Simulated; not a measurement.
# MoSe (NiAs type): which electronic and magnetic state is lowest, part 2 of 3

Task: compare starts of the moments and shells of MoSe (NiAs type) at a fixed cell. This structure was made by substitution into a known type, so it needn't be the compound's stable form.

DFT PBE, scalar-relativistic, plane waves, PAW. Earlier steps stand in the parts before.

## 4. Antiferromagnetic, doubled cell, propagation vector (0, 0, 1/2)

The input, input.yaml:

```yaml
crystal:
  lattice:
    - [4.0730809121, 0.0, 0.0]
    - [-2.0365404561, 3.5273915416, 0.0]
    - [0.0, 0.0, 10.1970637398]
  atoms:
    - { symbol: Mo, position: [0.0, 0.0, 0.0], spin: 3.0 }
    - { symbol: Mo, position: [1.0, 1.0, 0.25], spin: 3.0 }
    - { symbol: Se, position: [0.3333333333, 0.6666666667, 0.125] }
    - { symbol: Se, position: [0.6666666667, 0.3333333333, 0.375] }
    - { symbol: Mo, position: [0.0, 0.0, 0.5], spin: -3.0 }
    - { symbol: Mo, position: [1.0, 1.0, 0.75], spin: -3.0 }
    - { symbol: Se, position: [0.3333333333, 0.6666666667, 0.625] }
    - { symbol: Se, position: [0.6666666667, 0.3333333333, 0.875] }
basis:
  ecutwfc: 420
  ecutrho_ratio: 4
kpoints:
  mp_grid: { grid: [10, 10, 3] }
hamiltonian:
  xc: pbe
scf:
  occupations: { method: gaussian, width: 0.05 }
output:
  forces: true
  stress: true
  eigenvalues: true
  populations: true
  write_density: true
  write_potential: true
  elf: true
  volumetric_format: npy
magnetization:
  spin_polarized: true
```

The run is started by

```sh
$ dft run input.yaml --threads 2 --pin off --max-ram 2662MiB --backend cpu --events-out ev --progress --plain --runs-dir out
```

Standard output:

```text
Warning: RAYON_NUM_THREADS=2 ignored (pool sized by the plan → 2); use --threads N
Engine: dft, aarch64-unknown-linux-gnu
Pseudopotentials: kind: paw
Pseudopotential: Mo, paw, valence charge 14, recommended cutoff 420 eV (normal), Mo.paw
Pseudopotential: Se, paw, valence charge 16, recommended cutoff 420 eV (normal), Se.paw
Functional definition: PBE
  parameter kappa = 0.804
  parameter beta = 0.06672455060314922
  exchange = pbe_x(kappa = kappa, mu = beta*pi^2/3)
  correlation = pbe_c(beta = beta)
Crystal: 8 atoms, lattice volume = 146.505 Å³
Basis set: ecut = 420 eV, 2867 PW (Γ), exchange–correlation on 60×60×144 points (8 copies of the dense FFT grid, shifted against one another)
Bands: 80, of which v1, the nominal top of the filled ones, is band 60 counted from 1 (59 counted from 0)
Symmetry: 12 space group operations
Space group: P-6m2 (ITA 187), of the structure as read, at distance tolerance 5.3e-5 Å
Magnetic group: BNS 187.214 (UNI 1444), of the structure as read, at distance tolerance 5.3e-5 Å
k-points: 28 of 300 (time reversal used)
Non-local potential: Mo, projectors of the file, l = 0: 3, l = 1: 2, l = 2: 2, l = 3: 1
Non-local potential: Se, projectors of the file, l = 0: 2, l = 1: 2, l = 2: 3, l = 3: 1
PAW form: soft (Blöchl's): semilocal exchange-correlation on the pseudo side does not see the compensation charge
PAW one-centre angular grid: Mo, 590 points (default); XC on 64 Gauss nodes
PAW one-centre angular grid: Se, 590 points (default); XC on 64 Gauss nodes
Initial density: superposition of atomic densities (chi_scale 0.1, normalization cell)
Starting moments: Σ|m| = 12 μB on 4 of 8 sites
Starting magnetic order: antiferromagnet; a translation exchanges its spin sublattices: spin-degenerate at every k-point
Initial wavefunctions: pseudopotential atomic-orbital guess
Functional: x = pbe(κ = 0.804, μ = 0.2195149727645171), c = pbe(β = 0.06672455060314922)
SCF iter   1: F=—  HF=-41703.122625 eV  |F-HF|=—  |Δ(HF+E_count)|=         —  Δρ=6.65e-2 (↑6.65e-2 ↓6.65e-2)  dr2=4.74e0  dr2_m=4.76e0  M=0.000 μB ∫|m|=2.604 μB  β_m=0.30  ethr=3.10e-3  ⟨swp⟩=5.8  Hψ=7802  notcnv=0  defer=10
Mixer restart at iter 1: flushing history
preconditioner: auto → Kerker (q_TF=auto, 2.639 Å⁻¹)  [metal: Δε(μ)=0.010 eV  Ē_g=9.224 eV  σ=0.050 eV  W_gap=0.11  n_scr=50 (ndim 8)  ℏωp=21.3 eV  f_vac=0.000  D(μ)=8.72/eV (n_scr^D=82)]
spin=Collinear: Kerker preconditioning applied to the charge; magnetization (m = ρ↑ − ρ↓) channel mixes plain (no charge-response kernel on spin).
SCF iter   2: F=—  HF=-41701.142344 eV  |F-HF|=—  |Δ(HF+E_count)|=    1.98e0  Δρ=4.88e-2 (↑4.88e-2 ↓4.88e-2)  dr2=2.23e0  dr2_m=2.58e0  M=0.000 μB ∫|m|=2.214 μB  β_m=0.65  ethr=3.10e-3  ⟨swp⟩=2.0  Hψ=2788  notcnv=0  defer=316
SCF iter   3: F=—  HF=-41699.684513 eV  |F-HF|=—  |Δ(HF+E_count)|=    1.46e0  Δρ=7.28e-3 (↑7.28e-3 ↓7.28e-3)  dr2=9.39e-2  dr2_m=5.29e-2  M=0.000 μB ∫|m|=0.708 μB  β_m=0.82  ethr=1.86e-3  ⟨swp⟩=2.2  Hψ=3747  notcnv=0  defer=322
SCF iter   4: F=—  HF=-41699.714903 eV  |F-HF|=—  |Δ(HF+E_count)|=   3.04e-2  Δρ=2.12e-3 (↑2.12e-3 ↓2.12e-3)  dr2=1.20e-2  dr2_m=4.27e-3  M=0.000 μB ∫|m|=0.208 μB  β_m=0.81  ethr=7.83e-5  ⟨swp⟩=2.4  Hψ=4437  notcnv=0  defer=297
SCF iter   5: F=—  HF=-41699.710016 eV  |F-HF|=—  |Δ(HF+E_count)|=   4.89e-3  Δρ=8.17e-4 (↑8.17e-4 ↓8.17e-4)  dr2=2.59e-3  dr2_m=2.31e-4  M=0.000 μB ∫|m|=0.058 μB  β_m=0.84  ethr=1.00e-5  ⟨swp⟩=2.0  Hψ=4061  notcnv=0  defer=297
SCF iter   6: F=—  HF=-41699.712720 eV  |F-HF|=—  |Δ(HF+E_count)|=   2.70e-3  Δρ=4.18e-4 (↑4.18e-4 ↓4.18e-4)  dr2=4.61e-4  dr2_m=1.56e-4  M=0.000 μB ∫|m|=0.038 μB  β_m=0.92  ethr=2.15e-6  ⟨swp⟩=2.0  Hψ=3824  notcnv=0  defer=297
SCF iter   7: F=—  HF=-41699.713228 eV  |F-HF|=—  |Δ(HF+E_count)|=   5.09e-4  Δρ=9.54e-5 (↑9.54e-5 ↓9.54e-5)  dr2=6.89e-5  dr2_m=2.28e-6  M=0.000 μB ∫|m|=0.005 μB  β_m=0.96  ethr=3.85e-7  ⟨swp⟩=2.0  Hψ=2925  notcnv=0  defer=297
SCF iter   8: F=—  HF=-41699.713223 eV  |F-HF|=—  |Δ(HF+E_count)|=   5.43e-6  Δρ=3.20e-5 (↑3.20e-5 ↓3.20e-5)  dr2=8.21e-6  dr2_m=2.67e-7  M=0.000 μB ∫|m|=0.001 μB  β_m=0.98  ethr=5.74e-8  ⟨swp⟩=2.0  Hψ=2927  notcnv=0  defer=297
SCF iter   9: F=—  HF=-41699.713227 eV  |F-HF|=—  |Δ(HF+E_count)|=   3.93e-6  Δρ=1.77e-5 (↑1.77e-5 ↓1.77e-5)  dr2=7.17e-7  dr2_m=3.19e-7  M=0.000 μB ∫|m|=0.002 μB  β_m=0.88  ethr=6.84e-9  ⟨swp⟩=2.0  Hψ=3824  notcnv=0  defer=297
SCF iter  10: F=—  HF=-41699.713227 eV  |F-HF|=—  |Δ(HF+E_count)|=   1.92e-7  Δρ=8.26e-6 (↑8.26e-6 ↓8.26e-6)  dr2=1.28e-7  dr2_m=6.33e-8  M=0.000 μB ∫|m|=0.001 μB  β_m=0.94  ethr=5.97e-10  ⟨swp⟩=2.0  Hψ=3824  notcnv=0  defer=297
SCF iter  11: F=—  HF=-41699.713227 eV  |F-HF|=—  |Δ(HF+E_count)|=   1.12e-7  Δρ=2.21e-6 (↑2.21e-6 ↓2.21e-6)  dr2=1.36e-8  dr2_m=3.09e-9  M=0.000 μB ∫|m|=0.000 μB  β_m=0.97  ethr=1.07e-10  ⟨swp⟩=2.0  Hψ=3852  notcnv=0  defer=297
SCF iter  12: F=—  HF=-41699.713227 eV  |F-HF|=—  |Δ(HF+E_count)|=   9.85e-9  Δρ=4.65e-7 (↑4.65e-7 ↓4.65e-7)  dr2=1.20e-9  dr2_m=7.05e-11  M=0.000 μB ∫|m|=0.000 μB  β_m=0.98  ethr=1.13e-11  ⟨swp⟩=2.0  Hψ=2913  notcnv=0  defer=297
SCF iter  13: F=-41699.713227 eV  HF=-41699.713227 eV  |F-HF|=0.00e0  |Δ(HF+E_count)|=  1.89e-10  Δρ=5.19e-8 (↑5.19e-8 ↓5.19e-8)  dr2=1.38e-11  dr2_m=6.00e-13  M=0.000 μB ∫|m|=0.000 μB  ethr=1.00e-12  ⟨swp⟩=10.4  Hψ=13895  notcnv=0
SCF 1 converged in 13 iterations: F = -41699.713227 eV  dr2 = 1.38e-11
WARN: the starting moments were not kept: the SCF closed with an absolute magnetisation of 2.3e-6 μB, where they sum to 12 μB in size (4 sites). That is at most 0.1 of that sum. Measured as dr2_m measures the in/out step, that magnetisation stands 4.1e-13 eV from none, at or under the dr2_threshold of 1.0e-7 eV: it is no larger than a step whose dr2_m would equal this threshold. The system may hold no moment; this SCF shows only that its start led to no more than that. To try another start: raise the starting moments (crystal.atoms[].spin, magnetization.per_species, magnetization.initial_magnetization, or on a non-collinear deck that types none of these the spinor_matrix: blocks that start its atoms; where the total moment is fixed, keep their sum and leave initial_magnetization as it is; typed ones take the place of any that the run laid by itself, positive ones on a crystal's lanthanoids without a Hubbard term where scf.initial_density.shell_occupations: [] is typed) or, if the notice of its spin-set hold's release reads "site moments contracting" or "site moments show no strong build", lengthen the hold (scf.mixing.spin_hold: { on: { confirm: 4 } }). Each may lead to a state that holds a moment. A second SCF, from the converged charge density, with the starting moments and any scf.initial_density.shell_occupations laid on it anew, would have followed, and was not run: the deck does not ask for one (magnetization.retry_lost_moments is false, the default). To let it run, set magnetization.retry_lost_moments: true and run the deck again, where that key's refused combinations let it; where memory then withholds it, that run's warning says so.
SCF converged after 13 iterations
Magnetization: 0.0000 μB (60.0000 up, 60.0000 down)
Absolute magnetization: 0.0000 μB (∫|ρ↑−ρ↓|, with the PAW one-centre terms)
Spin contamination: 0.0000 ħ² per cell (⟨S²⟩ above its minimum at these occupations)
Per-site moments (μB) at R_I (Å): [(-3.4890202364793763e-7, 1.051572198166875), (-3.489020236479377e-7, 1.051572198166875), (-2.9504917135917767e-8, 1.103365039543449), (9.196284842133264e-24, 1.1033650395434493), (3.489020236479377e-7, 1.051572198166875), (3.489020236479377e-7, 1.051572198166875), (2.950491713591778e-8, 1.103365039543449), (-2.256774855378081e-23, 1.1033650395434493)]
Free energy (F): -41699.713227 eV
Harris-Foulkes:  -41699.713227 eV  (|F-HF|=0.00e0)
Internal energy: -41699.703928 eV  (E = F + TS)
E sigma→0 (E₀):  -41699.708578 eV
Entropy (-TS):   -0.009298 eV (-1.162 meV/atom)
Fermi energy:    15.750719 eV
--- Per-component energies (eV) ---
  E_band       = -1663.662878
  E_kinetic    = 2250.549972
  E_local      = -12298.483372  (includes V_loc(G=0)·N_el)
  E_nonlocal   = -1797.464889
  E_hartree    = 5601.829635
  E_xc         = -1151.018212
  E_vxc        = -1309.819873  (∫ρ·V_xc dr)
  E_paw        = -20458.506262  (= ΣΔE_a)
  E_vpaw       = 287.898346  (= ΣTr[D̂ρ^β])
  E_aug_tail   = -0.002253  (compensation charges beyond the density's cutoff)
  E_ewald      = -13846.608548
  E_smearing   = -0.009298  (= −TS)
  E_closure    = -0.000000  (closes the sum)
  Σ components = -41699.713227   (vs F -41699.713227, Δ=0.00e0)
--- Forces (eV/Å), atoms counted from 1 ---
  atom   1  Mo     0.00000000     0.00000000    -0.00000006
  atom   2  Mo     0.00000000     0.00000000     0.00000006
  atom   3  Se    -0.00000000    -0.00000000     0.00000000
  atom   4  Se     0.00000000     0.00000000     0.00000000
  atom   5  Mo     0.00000000     0.00000000    -0.00000006
  atom   6  Mo     0.00000000    -0.00000000     0.00000006
  atom   7  Se    -0.00000000    -0.00000000     0.00000000
  atom   8  Se     0.00000000     0.00000000    -0.00000000
  max |Σ_I F_I| component: 8.82e-24 eV/Å
--- Stress (GPa, compression-positive) ---
        0.004136       0.000000      -0.000000
        0.000000       0.004136       0.000000
       -0.000000       0.000000       0.002042
  P = ⅓ Tr σ = 0.0034 GPa (0.034 kbar)
--- Band table (eV; the first three rows and the last of 56) ---
  k-point 0 ↑: bands = ["-45.5083", "-45.3887", "-45.3887", "-45.2662", "-33.2188", "-33.2188", "-33.2188", "-33.2188", "-33.2184", "-33.2184", "-33.2182", "-33.2182", "-33.2180", "-33.2180", "-33.2167", "-33.2167", "-33.2167", "-33.2167", "-33.2164", "-33.2164", "-33.2111", "-33.2108", "-33.2108", "-33.2105", "-20.5007", "-19.6872", "-19.6872", "-19.5874", "-19.5874", "-19.4791", "-19.4791", "-19.4791", "-19.4791", "-19.3683", "-19.3683", "-18.8022", "0.2081", "1.1158", "1.1158", "2.3465", "8.9615", "9.4975", "9.4975", "10.7403", "10.7403", "10.7403", "10.7403", "11.2187", "11.2187", "11.6306", "12.8926", "12.8926", "13.2889", "13.2889", "14.4186", "14.4186", "14.4186", "14.4186", "14.6774", "14.7203", "14.7203", "15.0991", "15.0991", "17.8312", "17.8312", "17.9470", "18.4245", "18.4245", "18.4245", "18.4245", "18.6800", "20.0444", "20.0444", "20.8828", "21.1451", "21.1451", "21.4329", "21.4329", "23.9938", "23.9938"]
  k-point 1 ↑: bands = ["-45.4924", "-45.4489", "-45.3278", "-45.2828", "-33.2189", "-33.2189", "-33.2187", "-33.2187", "-33.2185", "-33.2185", "-33.2181", "-33.2181", "-33.2178", "-33.2178", "-33.2172", "-33.2172", "-33.2165", "-33.2165", "-33.2164", "-33.2164", "-33.2111", "-33.2110", "-33.2107", "-33.2105", "-20.3952", "-20.1018", "-19.5730", "-19.5730", "-19.5335", "-19.5335", "-19.4240", "-19.4240", "-19.3833", "-19.3833", "-19.2548", "-18.9256", "0.3195", "0.6378", "1.6683", "2.1474", "9.2791", "9.6419", "9.6419", "10.0655", "10.0655", "10.1088", "11.6211", "11.6211", "11.9604", "12.2443", "12.6182", "12.6182", "13.0745", "13.0745", "13.6046", "13.6046", "13.7088", "14.1090", "15.2770", "15.2770", "15.2822", "15.2822", "16.8168", "17.4392", "17.4392", "17.5080", "17.5080", "17.8087", "19.2975", "19.2975", "19.3801", "19.8580", "19.8580", "20.5566", "20.5624", "20.6624", "21.9896", "21.9896", "23.0258", "23.0258"]
  k-point 2 ↑: bands = ["-45.5082", "-45.3886", "-45.3886", "-45.2661", "-33.2187", "-33.2187", "-33.2187", "-33.2187", "-33.2184", "-33.2184", "-33.2183", "-33.2182", "-33.2180", "-33.2179", "-33.2168", "-33.2168", "-33.2168", "-33.2168", "-33.2164", "-33.2164", "-33.2111", "-33.2108", "-33.2108", "-33.2105", "-20.4998", "-19.6866", "-19.6866", "-19.5915", "-19.5883", "-19.4823", "-19.4823", "-19.4798", "-19.4798", "-19.3707", "-19.3688", "-18.8020", "0.2924", "1.1529", "1.1529", "2.2739", "9.0914", "9.5506", "9.6609", "10.2033", "10.2033", "10.7474", "10.7474", "11.5147", "11.7793", "11.7793", "12.2436", "12.3903", "13.5896", "13.6568", "13.8342", "14.3620", "14.3620", "14.4627", "14.4627", "14.8090", "15.2402", "15.2402", "15.8319", "17.8249", "17.8422", "18.0127", "18.0127", "18.1717", "18.3833", "18.3833", "19.0542", "19.5372", "19.7163", "20.5732", "21.4973", "21.4973", "21.7780", "22.1360", "23.2823", "23.2823"]
  k-point 27 ↓: bands = ["-45.4910", "-45.4475", "-45.3267", "-45.2817", "-33.2182", "-33.2182", "-33.2180", "-33.2179", "-33.2179", "-33.2178", "-33.2178", "-33.2177", "-33.2177", "-33.2176", "-33.2175", "-33.2174", "-33.2172", "-33.2171", "-33.2162", "-33.2160", "-33.2106", "-33.2106", "-33.2106", "-33.2106", "-20.3855", "-20.0931", "-19.6054", "-19.5974", "-19.5634", "-19.5560", "-19.4468", "-19.4409", "-19.4034", "-19.3982", "-19.2501", "-18.9226", "1.4788", "1.5103", "1.5517", "1.5527", "9.1341", "9.3360", "9.4497", "9.6106", "9.6597", "9.9079", "11.1537", "11.2539", "11.3876", "11.5097", "11.8417", "12.3048", "12.5858", "13.5039", "14.6480", "14.6534", "14.7393", "14.8558", "16.0610", "16.1142", "16.2306", "16.3039", "16.4467", "16.5341", "16.5480", "16.7957", "16.9057", "17.1270", "17.8284", "18.0735", "18.5306", "18.8911", "21.8861", "21.9347", "22.2000", "22.4348", "22.7625", "22.9737", "23.1250", "23.2466"]
--- Löwdin populations: 8 sites ---
  site symbol       q [e]    m [muB]
     0     Mo     13.8722    -0.0000
     1     Mo     13.8722    -0.0000
     2     Se     16.0149    -0.0000
     3     Se     16.0149    -0.0000
     4     Mo     13.8722     0.0000
     5     Mo     13.8722     0.0000
     6     Se     16.0149     0.0000
     7     Se     16.0149    -0.0000
  spilling = 0.003765 (of n_electrons = 120.000000)
```

Wall time 89 s (2 threads of Arm Neoverse V2, shared host); peak memory 0.88 GiB.

Read off: volume 18.313 Å³/atom, pressure 0.00 GPa, a metal on this mesh, no moment left.

Density in a lattice plane of the grid's cell (edges 4.07 and 10.20 Å, at 0.000 of the third edge), which holds Mo.

Values in e/Å³, 12 rows by 6 columns:
```
1.63 0.51 0.23 0.24 0.24 0.51
1.67 0.52 0.23 0.24 0.24 0.52
6.38 3.00 0.21 0.13 0.21 3.00
1.52 0.49 0.24 0.24 0.23 0.49
1.63 0.52 0.24 0.24 0.23 0.52
6.40 2.98 0.21 0.13 0.21 2.98
1.63 0.52 0.23 0.24 0.24 0.52
1.52 0.49 0.23 0.24 0.24 0.49
6.38 3.00 0.21 0.13 0.21 3.00
1.67 0.52 0.24 0.24 0.23 0.52
1.63 0.51 0.24 0.24 0.23 0.51
6.32 3.07 0.21 0.13 0.21 3.07
```
Columns run along the first of these edges and rows up along the second, over one cell in 6 and 12 even steps from the bottom left corner. Atoms in the plane (fractional): Mo at (0.00, 0.00), Mo at (0.00, 0.25), Mo at (0.00, 0.50), Mo at (0.00, 0.75).

ELF in the same plane.

Ten even steps from ' ' (0.15) to '@' (0.75):
```
@@%%::  ::::::  ::%%
==::..--++++++--..::
==::..--++++++--..::
@@%%::  ::::::  ::%%
::@@##          ##@@
@@%%::  ::::::  ::%%
==::..--++++++--..::
==::..--++++++--..::
@@%%::  ::::::  ::%%
::@@**          **@@
@@%%::  ::::::  ::%%
==::..--++++++--..::
==::..--++++++--..::
@@%%::  ::::::  ::%%
::@@##          ##@@
@@%%::  ::::::  ::%%
==::..--++++++--..::
==::..--++++++--..::
@@%%::  ::::::  ::%%
..@@##          ##@@
```
Columns run along the first of these edges and rows up along the second, over one cell in 10 and 20 even steps from the bottom left corner. Atoms in the plane (fractional): Mo at (0.00, 0.00), Mo at (0.00, 0.25), Mo at (0.00, 0.50), Mo at (0.00, 0.75).

Both are smooth fields of the valence electrons: close to the nuclei they are not physical.

The highest ELF values outside the cores: 0.80 in the shell around Se, 0.8 Å from Se; 0.80 on the Se–Mo line, 0.9 Å from Se.

ELF in the plane through atom 1 (Mo) and two of its nearest Se neighbours, 7.2 Å on a side, that atom in the middle and its first bond to the right.

Ten even steps from '0' (0.09) to '9' (0.79):
```
7889974111379887643222111
7999985113799779973148887
5898863004896117983168568
1466530003796237983178678
1111000003699999862147776
1111000012468997521110011
2466543233211222112567643
7999887422344421137899997
8975699612798972169965798
8830289712772772179820388
8975699612798972169965798
7999987311244432247889997
3467652112221123323456642
1100111257998642100001111
6777412689999963000001111
8768713897326973000356641
8658613897116984003688985
7888413799779973115899997
1112223467889731114799887
```
Atoms in the plane (Å from the middle): Se (0.4, 2.6), Se (-2.7, 0.0), Mo (3.1, 2.6), Se (2.7, 0.0), Mo (0.0, 0.0), Se (-0.4, -2.6), Mo (-3.1, -2.6).

## 5. Antiferromagnetic, doubled cell, propagation vector (0, 1/2, 0)

The input, input.yaml:

```yaml
crystal:
  lattice:
    - [4.0730809121, 0.0, 0.0]
    - [-4.0730809121, 7.0547830831, 0.0]
    - [0.0, 0.0, 5.0985318699]
  atoms:
    - { symbol: Mo, position: [0.0, 0.0, 0.0], spin: 3.0 }
    - { symbol: Mo, position: [1.0, 1.0, 0.5], spin: 3.0 }
    - { symbol: Se, position: [0.3333333333, 0.3333333333, 0.25] }
    - { symbol: Se, position: [0.6666666667, 0.1666666667, 0.75] }
    - { symbol: Mo, position: [0.0, 0.5, 0.0], spin: -3.0 }
    - { symbol: Mo, position: [1.0, 0.5, 0.5], spin: -3.0 }
    - { symbol: Se, position: [0.3333333333, 0.8333333333, 0.25] }
    - { symbol: Se, position: [0.6666666667, 0.6666666667, 0.75] }
basis:
  ecutwfc: 420
  ecutrho_ratio: 4
kpoints:
  mp_grid: { grid: [10, 5, 6] }
hamiltonian:
  xc: pbe
scf:
  occupations: { method: gaussian, width: 0.05 }
output:
  forces: true
  stress: true
  eigenvalues: true
  populations: true
magnetization:
  spin_polarized: true
```

The run is started by

```sh
$ dft run input.yaml --threads 2 --pin off --max-ram 2662MiB --backend cpu --events-out ev --progress --plain --runs-dir out
```

Standard output, cut to the lines that bear on the results:

```text
Warning: RAYON_NUM_THREADS=2 ignored (pool sized by the plan → 2); use --threads N
[...]
Pseudopotentials: kind: paw
Pseudopotential: Mo, paw, valence charge 14, recommended cutoff 420 eV (normal), Mo.paw
Pseudopotential: Se, paw, valence charge 16, recommended cutoff 420 eV (normal), Se.paw
Functional definition: PBE
[...]
Crystal: 8 atoms, lattice volume = 146.505 Å³
Basis set: ecut = 420 eV, 2855 PW (Γ), exchange–correlation on 60×120×72 points (8 copies of the dense FFT grid, shifted against one another)
[...]
WARN: the starting moments were not kept: the SCF closed with an absolute magnetisation of 2.3e-5 μB, where they sum to 12 μB in size (4 sites). That is at most 0.1 of that sum. Measured as dr2_m measures the in/out step, that magnetisation stands 6.2e-11 eV from none, at or under the [...]
--- Stress (GPa, compression-positive) ---
        0.004134       0.000000       0.000000
        0.000000       0.004135       0.000000
        0.000000       0.000000       0.002047
  P = ⅓ Tr σ = 0.0034 GPa (0.034 kbar)
--- Band table (eV; the first three rows and the last of 144) ---
[...]
--- Löwdin populations: 8 sites ---
  site symbol       q [e]    m [muB]
     0     Mo     13.8722    -0.0000
     1     Mo     13.8722    -0.0000
     2     Se     16.0149     0.0000
     3     Se     16.0149    -0.0000
     4     Mo     13.8722     0.0000
     5     Mo     13.8722     0.0000
     6     Se     16.0149    -0.0000
     7     Se     16.0149     0.0000
  spilling = 0.003765 (of n_electrons = 120.000000)
```

Run time: 2.2 min. Hardware: 2 threads of Arm Neoverse V2, shared host; peak memory 1.7 GiB.

Result: volume 18.313 Å³/atom, pressure 0.00 GPa, a metal on this mesh, no moment left.

(Continued in part 3 of 3.)
